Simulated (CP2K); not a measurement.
**PM6 run of CH5FN2Te (SMILES NC(N)(F)[TeH])**

Aim: the energy change on altering one bond length of CH5FN2Te at PM6, from 2 runs. 

The calculation is run with CP2K 2026.2.

2 further runs of the same task are left out: 1 that didn't finish, 1 set aside as unsound or not needed.

### Step 1. Starting point

The species is CH5FN2Te (10 atoms), meant as a singlet with charge 0. SMILES: `NC(N)(F)[TeH]`. Geometry: a GFN2-xTB relaxation, a rough one for these elements and not checked as a minimum. This is one conformer, not always the lowest.

Bond lengths: N1–C2 1.413 Å, C2–N3 1.422 Å, C2–F4 1.408 Å, C2–Te5 2.179 Å, N1–H6 1.013 Å, N1–H7 1.018 Å, N3–H8 1.016 Å, N3–H9 1.012 Å, Te5–H10 1.647 Å. Some angles: N1–C2–N3 114.2°, N1–C2–F4 110.4°, N1–C2–Te5 111.2°, N3–C2–F4 106.5°, N3–C2–Te5 106.6°, F4–C2–Te5 107.6°, C2–N1–H6 111.3°, C2–N1–H7 111.9°, C2–N3–H8 111.0°, C2–N3–H9 108.9°.

### Step 2. A single-point energy at PM6

The input, molecule.xyz:

```xyz
10

N     -0.727620     0.841480     0.290110
C      0.070300    -0.238340    -0.151710
N      0.341920    -1.211000     0.849380
F     -0.564130    -0.917990    -1.209270
Te     2.001430     0.458210    -0.881760
H     -0.928050     1.484130    -0.466530
H     -1.608860     0.524690     0.689020
H     -0.469130    -1.800050     1.015430
H      0.585170    -0.736280     1.709440
H      1.298980     1.595160    -1.844110
```

The input, calc.inp:

```
&GLOBAL
   PROJECT_NAME calc
   RUN_TYPE ENERGY
   PRINT_LEVEL MEDIUM
&END GLOBAL

&FORCE_EVAL
   METHOD QS
   &DFT
      CHARGE 0
      MULTIPLICITY 1
      &QS
         METHOD PM6
         EPS_DEFAULT 1.0E-10
         &SE
            &COULOMB
               CUTOFF [angstrom] 50
               RC_RANGE [angstrom] 0
            &END COULOMB
            &EXCHANGE
               CUTOFF [angstrom] 50
               RC_RANGE [angstrom] 0
            &END EXCHANGE
         &END SE
      &END QS
      &POISSON
         PERIODIC NONE
         POISSON_SOLVER ANALYTIC
      &END POISSON
      &SCF
         SCF_GUESS ATOMIC
         EPS_SCF 1.0E-06
         MAX_SCF 80
         ADDED_MOS 8
         &DIAGONALIZATION
            ALGORITHM STANDARD
         &END DIAGONALIZATION
         &MIXING
            METHOD DIRECT_P_MIXING
            ALPHA 0.4
         &END MIXING
      &END SCF
      &PRINT
         &MOMENTS
            PERIODIC F
            REFERENCE COM
            MAX_MOMENT 1
         &END MOMENTS
         &MO ON
            ENERGIES T
            OCCUPATION_NUMBERS T
            NDIGITS 6
            &EACH
               QS_SCF 0
            &END EACH
            ADD_LAST NUMERIC
         &END MO
         &HIRSHFELD OFF
         &END HIRSHFELD
      &END PRINT
   &END DFT
   &SUBSYS
      &CELL
         ABC [angstrom] 15.6 15.4 15.6
         PERIODIC NONE
      &END CELL
      &TOPOLOGY
         COORD_FILE_NAME molecule.xyz
         COORD_FILE_FORMAT XYZ
         &CENTER_COORDINATES
         &END CENTER_COORDINATES
      &END TOPOLOGY
   &END SUBSYS
&END FORCE_EVAL
```

Run with:

```
$ OMP_NUM_THREADS=1 cp2k.psmp -i calc.inp > calc.out 2>&1
```

The log of the run:

```text
CP2K| version string:                                       CP2K version 2026.2
[...]
 GLOBAL| Method name                                                        CP2K
[...]
 GLOBAL| Run type                                                         ENERGY
[...]
                             - Atoms:                                         10
[...]
                             - Spherical basis functions:                     25
[...]
 Number of electrons:                                                         32
[...]
     1 P_Mix/Diag. 0.40E+00    0.0     0.74163651       -40.9909627913 -4.10E+01
[...]
    19 DIIS/Diag.  0.33E-06    0.0     0.00000053       -48.6174677330 -1.73E-11
  *** SCF run converged in    19 steps ***
  Core-core repulsion energy [eV]:                           2492.74663116719876
  Core Hamiltonian energy [eV]:                             -2124.29690070445940
  Two-electron integral energy [eV]:                        -3382.79661415847249
  Electronic energy [eV]:                                   -3815.69520778369542
  Total energy [eV]:                                        -1322.94857661649644
  Atomic reference energy [eV]:                              1321.49159747028216
  Heat of formation [kcal/mol]:                               -33.59873995337684
[...]
 SE_DIPOLE| Moment [Debye]          2.35515815      -2.49455516      -0.02360917
 SE_DIPOLE| Derivative [a.u.]       0.00000000       0.00000000       0.00000000
 ENERGY| Total FORCE_EVAL ( QS ) energy [hartree]            -48.617467733003444
[...]
```

It took 0.2 s on 1 thread of Arm Neoverse V2, shared host.

### Step 3. The distorted shape

The input, molecule.xyz:

```xyz
10

N     -0.306152     0.159314     0.867517
C      0.491768    -0.920506     0.425697
N      0.763388    -1.893166     1.426787
F     -0.142662    -1.600156    -0.631863
Te     2.422898    -0.223956    -0.304353
H     -0.506582     0.801964     0.110877
H     -1.187392    -0.157476     1.266427
H     -0.047662    -2.482216     1.592837
H      1.006638    -1.418446     2.286847
H      1.298980     1.595160    -1.844110
```

The input, run.inp:

```
&GLOBAL
    PROJECT run
    RUN_TYPE ENERGY
    PRINT_LEVEL MEDIUM
&END GLOBAL
&FORCE_EVAL
    METHOD Quickstep
    &DFT
        CHARGE 0
        MULTIPLICITY 1
        &QS
            METHOD PM6
            EPS_DEFAULT 1.0E-10
            &SE
                &COULOMB
                    CUTOFF [angstrom] 50
                    RC_RANGE [angstrom] 0
                &END COULOMB
                &EXCHANGE
                    CUTOFF [angstrom] 50
                    RC_RANGE [angstrom] 0
                &END EXCHANGE
            &END SE
        &END QS
        &POISSON
            PERIODIC NONE
            POISSON_SOLVER ANALYTIC
        &END POISSON
        &SCF
            SCF_GUESS ATOMIC
            EPS_SCF 1.0E-06
            MAX_SCF 80
            ADDED_MOS 8
            &DIAGONALIZATION
                ALGORITHM STANDARD
            &END DIAGONALIZATION
            &MIXING
                METHOD DIRECT_P_MIXING
                ALPHA 0.4
            &END MIXING
        &END SCF
        &PRINT
            &MOMENTS
                PERIODIC F
                REFERENCE COM
                MAX_MOMENT 1
            &END MOMENTS
            &MO ON
                ENERGIES T
                OCCUPATION_NUMBERS T
                NDIGITS 6
                &EACH
                    QS_SCF 0
                &END EACH
                ADD_LAST NUMERIC
            &END MO
            &HIRSHFELD OFF
            &END HIRSHFELD
        &END PRINT
    &END DFT
    &SUBSYS
        &CELL
            ABC [angstrom] 15.6 16.1 16.1
            PERIODIC NONE
        &END CELL
        &TOPOLOGY
            COORD_FILE_NAME molecule.xyz
            COORD_FILE_FORMAT XYZ
            &CENTER_COORDINATES
            &END CENTER_COORDINATES
        &END TOPOLOGY
    &END SUBSYS
&END FORCE_EVAL
```

Run with:

```
$ OMP_NUM_THREADS=1 cp2k.psmp run.inp > run.out
```

The log of the run:

```text
CP2K| version string:                                       CP2K version 2026.2
[...]
 GLOBAL| Method name                                                        CP2K
[...]
 GLOBAL| Run type                                                         ENERGY
[...]
                             - Atoms:                                         10
[...]
                             - Spherical basis functions:                     25
[...]
 Number of electrons:                                                         32
[...]
     1 P_Mix/Diag. 0.40E+00    0.0     0.80290148       -41.1559266464 -4.12E+01
[...]
    20 DIIS/Diag.  0.15E-06    0.0     0.00000049       -48.5161811586 -4.60E-12
  *** SCF run converged in    20 steps ***
  Core-core repulsion energy [eV]:                           2464.12479149282581
  Core Hamiltonian energy [eV]:                             -2118.72625344370454
  Two-electron integral energy [eV]:                        -3331.18193361786643
  Electronic energy [eV]:                                   -3784.31722025263753
  Total energy [eV]:                                        -1320.19242875981195
  Atomic reference energy [eV]:                              1321.49159747028216
  Heat of formation [kcal/mol]:                                29.95954456319458
[...]
 SE_DIPOLE| Moment [Debye]          2.21683519      -2.65963709       0.13100229
 SE_DIPOLE| Derivative [a.u.]       0.00000000       0.00000000       0.00000000
 ENERGY| Total FORCE_EVAL ( QS ) energy [hartree]            -48.516181158560428
[...]
```

Run time: 0.2 s. Hardware: 1 thread of Arm Neoverse V2, shared host.

### Step 4. Outcome

At PM6:

| quantity | value |
| --- | --- |
| first shape: total energy | -48.61747 Eh |
| first shape: dipole moment | 3.43 D |
| first shape: HOMO energy | -8.60 eV |
| first shape: LUMO energy | -0.21 eV |
| first shape: HOMO–LUMO gap | 8.39 eV |
| first shape: heat of formation | -33.6 kcal/mol |
| distorted shape: total energy | -48.51618 Eh |
| distorted shape: dipole moment | 3.46 D |
| distorted shape: HOMO energy | -8.30 eV |
| distorted shape: LUMO energy | -1.02 eV |
| distorted shape: HOMO–LUMO gap | 7.28 eV |
| distorted shape: heat of formation | 30.0 kcal/mol |
| energy change with the Te5–H10 bond stretched from 1.647 to 2.635 Å | 2.756 eV |

One bond (distorted shape) is far stretched, which a spin-restricted single reference describes badly. With the Te5–H10 bond stretched from 1.647 to 2.635 Å the energy rises by 2.76 eV (64 kcal/mol). The first shape isn't relaxed at this level, so the change isn't measured from a minimum. A restricted reference can't describe the breaking bond well at this length.
